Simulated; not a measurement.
# CH4SiTe: two torsions

How does the energy of CH4SiTe, SMILES C=[SiH][TeH] change over two coordinates at once? A grid of runs gives the map.

Computed with an electronic-structure code. Level: RHF-MP2, frozen core/def2-TZVP.

## 1. Starting geometry

SMILES `C=[SiH][TeH]`, 7 atoms, charge 0, spin multiplicity 1.

Atoms are counted from 1 here; the program's logs count them from 0.

Bond lengths: C1–Si2 1.722 Å, C1–H4 1.100 Å, C1–H5 1.102 Å, Si2–Te3 2.490 Å, Si2–H6 1.498 Å, Te3–H7 1.683 Å. Angles: Si2–C1–H4 122.8°, Si2–C1–H5 120.7°, H4–C1–H5 116.5°, C1–Si2–Te3 122.5°, C1–Si2–H6 123.0°, Te3–Si2–H6 114.3°, Si2–Te3–H7 90.7°.

Coordinates:

```xyz
7

C    -1.3700    0.6008   -0.3404
Si    0.2085    0.2245    0.2363
Te    1.1646   -2.0719    0.1199
H    -1.9938   -0.1242   -0.8847
H    -1.8058    1.5993   -0.1759
H     1.0707    1.2153    0.9568
H     2.7258   -1.4438    0.0881
```

This geometry comes from a loose relaxation at PBE in a small basis, which is not shown.

## 2. Geometry optimisation

input.yaml reads:

```yaml
crystal:
  periodic: [false, false, false]
  atoms:
    - { symbol: C, position_ang: [-1.369986, 0.600776, -0.340433] }
    - { symbol: Si, position_ang: [0.208487, 0.224511, 0.236297] }
    - { symbol: Te, position_ang: [1.164556, -2.071907, 0.119869] }
    - { symbol: H, position_ang: [-1.993808, -0.124203, -0.884738] }
    - { symbol: H, position_ang: [-1.805753, 1.599306, -0.175881] }
    - { symbol: H, position_ang: [1.070682, 1.215349, 0.956767] }
    - { symbol: H, position_ang: [2.725821, -1.443843, 0.088119] }
basis:
  gaussian: { orbitals: def2-TZVP }
hamiltonian:
  xc: hf
output:
  forces: true
correlation:
  method: mp2
relax:
  f_tol: 0.003
  max_steps: 120
```

On the command line:

```
> dft run input.yaml --threads 1 --pin off --max-ram 2560MiB --backend cpu --events-out ev --progress --plain --runs-dir out
```

Log:

```text
Warning: RAYON_NUM_THREADS=1 ignored (pool sized by the plan → 1); use --threads N
The last accepted step is kept in <dir> (removed where the run ends without a failure and the disk answers)
Engine: dft, x86_64-unknown-linux-gnu
Functional definition: HF
  exchange = exact_x
  correlation = 0
these checks for a lower state are left out or cut short: cluster_reference
1210 factors; integrals over basis functions are off by at most 2.8e-4 eV
mean field evaluation 1: about -16217.3292 eV, gradient 3.3e1 eV
mean field evaluation 2: about -16217.5218 eV, gradient 3.3e1 eV
mean field evaluation 4: about -16220.8784 eV, gradient 3.3e0 eV
mean field evaluation 8: about -16220.9620 eV, gradient 4.6e-1 eV
mean field evaluation 16: about -16220.9641 eV, gradient 1.9e-6 eV
mean field -16220.96407443 eV, -596.1094347709 hartree, gradient 1.9e-6 eV, S^2 0.000000; 1 other end points of the search recorded, 0 dependent functions left out; unrestricted orbitals would lower it
10 core orbitals not correlated: weight in the atoms' cores, before any rotation towards them, 1.000 or more for the frozen orbitals, at most 0.000 for the correlated occupied ones
reference -16220.96407443 eV, -596.1094347709 hartree; 14, 14 occupied and 118, 118 virtual orbitals, 1210 factors
second order -20.18130390 eV of doubles, -0.00000000 eV of singles
the calculation of the forces begins
relax step   1: F+E_penalty+E_count = -16241.14537832 eV  Δ(F+E_penalty+E_count) = +0.000e0 eV  max|allowed force component| = 6.477e-1 eV/Å  Δτ_max = 0.0000 Å  (65 SCF iters, accepted)
these checks for a lower state are left out or cut short: starts, cluster_reference, orbital_swaps, neighbouring_geometries, increment
1210 factors; integrals over basis functions are off by at most 2.5e-4 eV
mean field evaluation 32: about -16220.9744 eV, gradient 1.6e-5 eV
mean field -16220.97441541 eV, -596.1098147951 hartree, gradient 1.7e-6 eV, S^2 0.000000; 0 other end points of the search recorded, 0 dependent functions left out; unrestricted orbitals would lower it
10 core orbitals not correlated: weight in the atoms' cores, before any rotation towards them, 1.000 or more for the frozen orbitals, at most 0.000 for the correlated occupied ones
reference -16220.97441541 eV, -596.1098147951 hartree; 14, 14 occupied and 118, 118 virtual orbitals, 1210 factors
second order -20.19807687 eV of doubles, -0.00000000 eV of singles
the calculation of the forces begins
relax step   2: F+E_penalty+E_count = -16241.17249228 eV  Δ(F+E_penalty+E_count) = -2.711e-2 eV  max|allowed force component| = 5.492e-1 eV/Å  Δτ_max = 0.1047 Å  (58 SCF iters, accepted)
these checks for a lower state are left out or cut short: starts, cluster_reference, orbital_swaps, neighbouring_geometries, increment
1210 factors; integrals over basis functions are off by at most 2.5e-4 eV
mean field -16221.00642792 eV, -596.1109912329 hartree, gradient 1.7e-6 eV, S^2 0.000000; 0 other end points of the search recorded, 0 dependent functions left out; unrestricted orbitals would lower it
10 core orbitals not correlated: weight in the atoms' cores, before any rotation towards them, 1.000 or more for the frozen orbitals, at most 0.000 for the correlated occupied ones
reference -16221.00642792 eV, -596.1109912329 hartree; 14, 14 occupied and 118, 118 virtual orbitals, 1210 factors
second order -20.17991325 eV of doubles, -0.00000000 eV of singles
the calculation of the forces begins
relax step   3: F+E_penalty+E_count = -16241.18634116 eV  Δ(F+E_penalty+E_count) = -1.385e-2 eV  max|allowed force component| = 1.628e-1 eV/Å  Δτ_max = 0.0579 Å  (59 SCF iters, accepted)
these checks for a lower state are left out or cut short: starts, cluster_reference, orbital_swaps, neighbouring_geometries, increment
1210 factors; integrals over basis functions are off by at most 2.6e-4 eV
mean field -16221.00778980 eV, -596.1110412812 hartree, gradient 1.7e-6 eV, S^2 0.000000; 0 other end points of the search recorded, 0 dependent functions left out; unrestricted orbitals would lower it
10 core orbitals not correlated: weight in the atoms' cores, before any rotation towards them, 1.000 or more for the frozen orbitals, at most 0.000 for the correlated occupied ones
reference -16221.00778980 eV, -596.1110412812 hartree; 14, 14 occupied and 118, 118 virtual orbitals, 1210 factors
second order -20.17826573 eV of doubles, -0.00000000 eV of singles
the calculation of the forces begins
relax step   4: F+E_penalty+E_count = -16241.18605553 eV  Δ(F+E_penalty+E_count) = +2.856e-4 eV  max|allowed force component| = 1.603e-1 eV/Å  Δτ_max = 0.0124 Å  (59 SCF iters, rejected (line search))
these checks for a lower state are left out or cut short: starts, cluster_reference, orbital_swaps, neighbouring_geometries, increment
1210 factors; integrals over basis functions are off by at most 2.5e-4 eV
mean field evaluation 64: about -16220.7368 eV, gradient 9.5e-3 eV
mean field -16221.01171801 eV, -596.1111856401 hartree, gradient 1.7e-6 eV, S^2 0.000000; 0 other end points of the search recorded, 0 dependent functions left out; unrestricted orbitals would lower it
10 core orbitals not correlated: weight in the atoms' cores, before any rotation towards them, 1.000 or more for the frozen orbitals, at most 0.000 for the correlated occupied ones
reference -16221.01171801 eV, -596.1111856401 hartree; 14, 14 occupied and 118, 118 virtual orbitals, 1210 factors
second order -20.17630239 eV of doubles, -0.00000000 eV of singles
the calculation of the forces begins
relax step   5: F+E_penalty+E_count = -16241.18802039 eV  Δ(F+E_penalty+E_count) = -1.679e-3 eV  max|allowed force component| = 1.014e-1 eV/Å  Δτ_max = 0.0060 Å  (60 SCF iters, accepted)
these checks for a lower state are left out or cut short: starts, cluster_reference, orbital_swaps, neighbouring_geometries, increment
1210 factors; integrals over basis functions are off by at most 2.5e-4 eV
mean field -16221.01203102 eV, -596.1111971430 hartree, gradient 1.7e-6 eV, S^2 0.000000; 0 other end points of the search recorded, 0 dependent functions left out; unrestricted orbitals would lower it
10 core orbitals not correlated: weight in the atoms' cores, before any rotation towards them, 1.000 or more for the frozen orbitals, at most 0.000 for the correlated occupied ones
reference -16221.01203102 eV, -596.1111971430 hartree; 14, 14 occupied and 118, 118 virtual orbitals, 1210 factors
second order -20.16963364 eV of doubles, -0.00000000 eV of singles
the calculation of the forces begins
relax step   6: F+E_penalty+E_count = -16241.18166465 eV  Δ(F+E_penalty+E_count) = +6.356e-3 eV  max|allowed force component| = 8.950e-2 eV/Å  Δτ_max = 0.1000 Å  (57 SCF iters, rejected (line search))
these checks for a lower state are left out or cut short: starts, cluster_reference, orbital_swaps, neighbouring_geometries, increment
1210 factors; integrals over basis functions are off by at most 2.6e-4 eV
mean field evaluation 96: about -16221.0164 eV, gradient 1.3e-6 eV
mean field -16221.01640409 eV, -596.1113578504 hartree, gradient 1.7e-6 eV, S^2 0.000000; 0 other end points of the search recorded, 0 dependent functions left out; unrestricted orbitals would lower it
10 core orbitals not correlated: weight in the atoms' cores, before any rotation towards them, 1.000 or more for the frozen orbitals, at most 0.000 for the correlated occupied ones
reference -16221.01640409 eV, -596.1113578504 hartree; 14, 14 occupied and 118, 118 virtual orbitals, 1210 factors
second order -20.17207744 eV of doubles, -0.00000000 eV of singles
the calculation of the forces begins
relax step   7: F+E_penalty+E_count = -16241.18848152 eV  Δ(F+E_penalty+E_count) = -4.611e-4 eV  max|allowed force component| = 9.215e-2 eV/Å  Δτ_max = 0.0349 Å  (59 SCF iters, accepted)
these checks for a lower state are left out or cut short: starts, cluster_reference, orbital_swaps, neighbouring_geometries, increment
1210 factors; integrals over basis functions are off by at most 2.5e-4 eV
mean field -16221.01914583 eV, -596.1114586075 hartree, gradient 1.7e-6 eV, S^2 0.000000; 0 other end points of the search recorded, 0 dependent functions left out; unrestricted orbitals would lower it
10 core orbitals not correlated: weight in the atoms' cores, before any rotation towards them, 1.000 or more for the frozen orbitals, at most 0.000 for the correlated occupied ones
reference -16221.01914583 eV, -596.1114586075 hartree; 14, 14 occupied and 118, 118 virtual orbitals, 1210 factors
second order -20.16924311 eV of doubles, -0.00000000 eV of singles
the calculation of the forces begins
relax step   8: F+E_penalty+E_count = -16241.18838894 eV  Δ(F+E_penalty+E_count) = +9.258e-5 eV  max|allowed force component| = 6.895e-2 eV/Å  Δτ_max = 0.0500 Å  (57 SCF iters, rejected (line search))
these checks for a lower state are left out or cut short: starts, cluster_reference, orbital_swaps, neighbouring_geometries, increment
1210 factors; integrals over basis functions are off by at most 2.6e-4 eV
mean field -16221.01885655 eV, -596.1114479768 hartree, gradient 1.7e-6 eV, S^2 0.000000; 0 other end points of the search recorded, 0 dependent functions left out; unrestricted orbitals would lower it
10 core orbitals not correlated: weight in the atoms' cores, before any rotation towards them, 1.000 or more for the frozen orbitals, at most 0.000 for the correlated occupied ones
reference -16221.01885655 eV, -596.1114479768 hartree; 14, 14 occupied and 118, 118 virtual orbitals, 1210 factors
second order -20.17070966 eV of doubles, -0.00000000 eV of singles
the calculation of the forces begins
relax step   9: F+E_penalty+E_count = -16241.18956622 eV  Δ(F+E_penalty+E_count) = -1.085e-3 eV  max|allowed force component| = 3.401e-2 eV/Å  Δτ_max = 0.0250 Å  (61 SCF iters, accepted)
these checks for a lower state are left out or cut short: starts, cluster_reference, orbital_swaps, neighbouring_geometries, increment
1210 factors; integrals over basis functions are off by at most 2.5e-4 eV
mean field evaluation 128: about -16220.7376 eV, gradient 1.6e0 eV
mean field -16221.02055225 eV, -596.1115102924 hartree, gradient 1.7e-6 eV, S^2 0.000000; 0 other end points of the search recorded, 0 dependent functions left out; unrestricted orbitals would lower it
10 core orbitals not correlated: weight in the atoms' cores, before any rotation towards them, 1.000 or more for the frozen orbitals, at most 0.000 for the correlated occupied ones
reference -16221.02055225 eV, -596.1115102924 hartree; 14, 14 occupied and 118, 118 virtual orbitals, 1210 factors
second order -20.16855459 eV of doubles, -0.00000000 eV of singles
the calculation of the forces begins
relax step  10: F+E_penalty+E_count = -16241.18910684 eV  Δ(F+E_penalty+E_count) = +4.594e-4 eV  max|allowed force component| = 4.532e-2 eV/Å  Δτ_max = 0.0175 Å  (59 SCF iters, rejected (line search))
these checks for a lower state are left out or cut short: starts, cluster_reference, orbital_swaps, neighbouring_geometries, increment
1210 factors; integrals over basis functions are off by at most 2.6e-4 eV
mean field -16221.01906552 eV, -596.1114556563 hartree, gradient 1.7e-6 eV, S^2 0.000000; 0 other end points of the search recorded, 0 dependent functions left out; unrestricted orbitals would lower it
10 core orbitals not correlated: weight in the atoms' cores, before any rotation towards them, 1.000 or more for the frozen orbitals, at most 0.000 for the correlated occupied ones
reference -16221.01906552 eV, -596.1114556563 hartree; 14, 14 occupied and 118, 118 virtual orbitals, 1210 factors
second order -20.17063891 eV of doubles, -0.00000000 eV of singles
the calculation of the forces begins
relax step  11: F+E_penalty+E_count = -16241.18970443 eV  Δ(F+E_penalty+E_count) = -1.382e-4 eV  max|allowed force component| = 1.301e-2 eV/Å  Δτ_max = 0.0087 Å  (60 SCF iters, accepted)
these checks for a lower state are left out or cut short: starts, cluster_reference, orbital_swaps, neighbouring_geometries, increment
1210 factors; integrals over basis functions are off by at most 2.6e-4 eV
mean field evaluation 160: about -16221.0196 eV, gradient 6.9e-4 eV
mean field -16221.01960990 eV, -596.1114756619 hartree, gradient 1.7e-6 eV, S^2 0.000000; 0 other end points of the search recorded, 0 dependent functions left out; unrestricted orbitals would lower it
10 core orbitals not correlated: weight in the atoms' cores, before any rotation towards them, 1.000 or more for the frozen orbitals, at most 0.000 for the correlated occupied ones
reference -16221.01960990 eV, -596.1114756619 hartree; 14, 14 occupied and 118, 118 virtual orbitals, 1210 factors
second order -20.16990529 eV of doubles, -0.00000000 eV of singles
the calculation of the forces begins
relax step  12: F+E_penalty+E_count = -16241.18951519 eV  Δ(F+E_penalty+E_count) = +1.892e-4 eV  max|allowed force component| = 2.942e-2 eV/Å  Δτ_max = 0.0125 Å  (60 SCF iters, rejected (line search))
these checks for a lower state are left out or cut short: starts, cluster_reference, orbital_swaps, neighbouring_geometries, increment
1210 factors; integrals over basis functions are off by at most 2.6e-4 eV
mean field -16221.01950468 eV, -596.1114717950 hartree, gradient 1.7e-6 eV, S^2 0.000000; 0 other end points of the search recorded, 0 dependent functions left out; unrestricted orbitals would lower it
10 core orbitals not correlated: weight in the atoms' cores, before any rotation towards them, 1.000 or more for the frozen orbitals, at most 0.000 for the correlated occupied ones
reference -16221.01950468 eV, -596.1114717950 hartree; 14, 14 occupied and 118, 118 virtual orbitals, 1210 factors
second order -20.17021516 eV of doubles, -0.00000000 eV of singles
the calculation of the forces begins
relax step  13: F+E_penalty+E_count = -16241.18971983 eV  Δ(F+E_penalty+E_count) = -1.540e-5 eV  max|allowed force component| = 4.660e-3 eV/Å  Δτ_max = 0.0026 Å  (59 SCF iters, accepted)
these checks for a lower state are left out or cut short: starts, cluster_reference, orbital_swaps, neighbouring_geometries, increment
1210 factors; integrals over basis functions are off by at most 2.6e-4 eV
mean field -16221.01947155 eV, -596.1114705774 hartree, gradient 1.7e-6 eV, S^2 0.000000; 0 other end points of the search recorded, 0 dependent functions left out; unrestricted orbitals would lower it
10 core orbitals not correlated: weight in the atoms' cores, before any rotation towards them, 1.000 or more for the frozen orbitals, at most 0.000 for the correlated occupied ones
reference -16221.01947155 eV, -596.1114705774 hartree; 14, 14 occupied and 118, 118 virtual orbitals, 1210 factors
second order -20.17024945 eV of doubles, -0.00000000 eV of singles
the calculation of the forces begins
mean field evaluation 192: about -16221.0195 eV, gradient 1.7e-6 eV
relax step  14: F+E_penalty+E_count = -16241.18972100 eV  Δ(F+E_penalty+E_count) = -1.169e-6 eV  max|allowed force component| = 3.146e-3 eV/Å  Δτ_max = 0.0033 Å  (59 SCF iters, accepted)
these checks for a lower state are left out or cut short: starts, cluster_reference, orbital_swaps, neighbouring_geometries, increment
1210 factors; integrals over basis functions are off by at most 2.6e-4 eV
mean field -16221.01970632 eV, -596.1114792051 hartree, gradient 1.7e-6 eV, S^2 0.000000; 0 other end points of the search recorded, 0 dependent functions left out; unrestricted orbitals would lower it
10 core orbitals not correlated: weight in the atoms' cores, before any rotation towards them, 1.000 or more for the frozen orbitals, at most 0.000 for the correlated occupied ones
reference -16221.01970632 eV, -596.1114792051 hartree; 14, 14 occupied and 118, 118 virtual orbitals, 1210 factors
second order -20.17001526 eV of doubles, -0.00000000 eV of singles
the calculation of the forces begins
relax step  15: F+E_penalty+E_count = -16241.18972158 eV  Δ(F+E_penalty+E_count) = -5.751e-7 eV  max|allowed force component| = 2.848e-3 eV/Å  Δτ_max = 0.0014 Å  (60 SCF iters, accepted)
these checks for a lower state are left out or cut short: cluster_reference
1210 factors; integrals over basis functions are off by at most 2.6e-4 eV
mean field evaluation 224: about -16221.0177 eV, gradient 4.6e-1 eV
mean field -16221.01970632 eV, -596.1114792051 hartree, gradient 1.7e-6 eV, S^2 0.000000; 2 other end points of the search recorded, 0 dependent functions left out; unrestricted orbitals would lower it
10 core orbitals not correlated: weight in the atoms' cores, before any rotation towards them, 1.000 or more for the frozen orbitals, at most 0.000 for the correlated occupied ones
reference -16221.01970632 eV, -596.1114792051 hartree; 14, 14 occupied and 118, 118 virtual orbitals, 1210 factors
second order -20.17001526 eV of doubles, -0.00000000 eV of singles
the calculation of the forces begins
Total energy: -16241.18972158 eV, -596.8527135941 hartree
Atom 0 at    -1.357680     0.592035    -0.334525 Å, force     0.002081    -0.002848    -0.001079 eV/Å
Atom 1 at     0.205808     0.208669     0.232082 Å, force    -0.000698     0.002278     0.000423 eV/Å
Atom 2 at     1.163911    -2.042171     0.084227 Å, force     0.000330    -0.000938    -0.000006 eV/Å
Atom 3 at    -1.984902    -0.117724    -0.860384 Å, force    -0.000875    -0.000001    -0.000212 eV/Å
Atom 4 at    -1.771216     1.582022    -0.173223 Å, force    -0.000629     0.001546     0.000902 eV/Å
Atom 5 at     1.066321     1.185140     0.920705 Å, force     0.000532    -0.000489    -0.000081 eV/Å
Atom 6 at     2.677758    -1.407983     0.131119 Å, force    -0.000741     0.000452     0.000053 eV/Å
Dipole moment:     0.227106    -0.029577     0.058361 e Å
Checks for a lower state left out: cluster_reference
```

It took 90 s on 1 thread of Intel Xeon 6975P-C (Granite Rapids), shared host; peak memory 0.42 GiB.

The steps of the relaxation: (the energy doesn't fall at every step)

```csv
step,energy from step 1 (eV),largest force component (eV/Å)
1,0.0000,0.6477
2,-0.0271,0.5492
3,-0.0410,0.1628
4,-0.0407,0.1603
5,-0.0426,0.1014
6,-0.0363,0.0895
7,-0.0431,0.0921
8,-0.0430,0.0690
9,-0.0442,0.0340
10,-0.0437,0.0453
11,-0.0443,0.0130
12,-0.0441,0.0294
13,-0.0443,0.0047
14,-0.0443,0.0031
15,-0.0443,0.0028
```

Distances of close pairs at the start and the end, largest changes first:

```csv
bond,before (Å),after (Å),change (Å)
Te3–H7,1.683,1.642,-0.041
Si2–Te3,2.490,2.451,-0.039
Si2–H6,1.498,1.472,-0.026
C1–H4,1.100,1.083,-0.017
C1–H5,1.102,1.085,-0.017
C1–Si2,1.722,1.707,-0.016
```

## 3. Plan of the scan

First coordinate, dihedral H4–C1–Si2–Te3: 9 values from −180 to 140 °, periodic. Second coordinate, dihedral C1–Si2–Te3–H7: 9 values from −180 to 140 °, periodic.

Nothing else is relaxed (all other coordinates rigid). Energies count from the relaxed molecule at the same level. Points are written as (first, second).

Of the runs on the grid, 3 are shown in the steps below; the others differ only in the two coordinates.

[end of part 1 of 2]
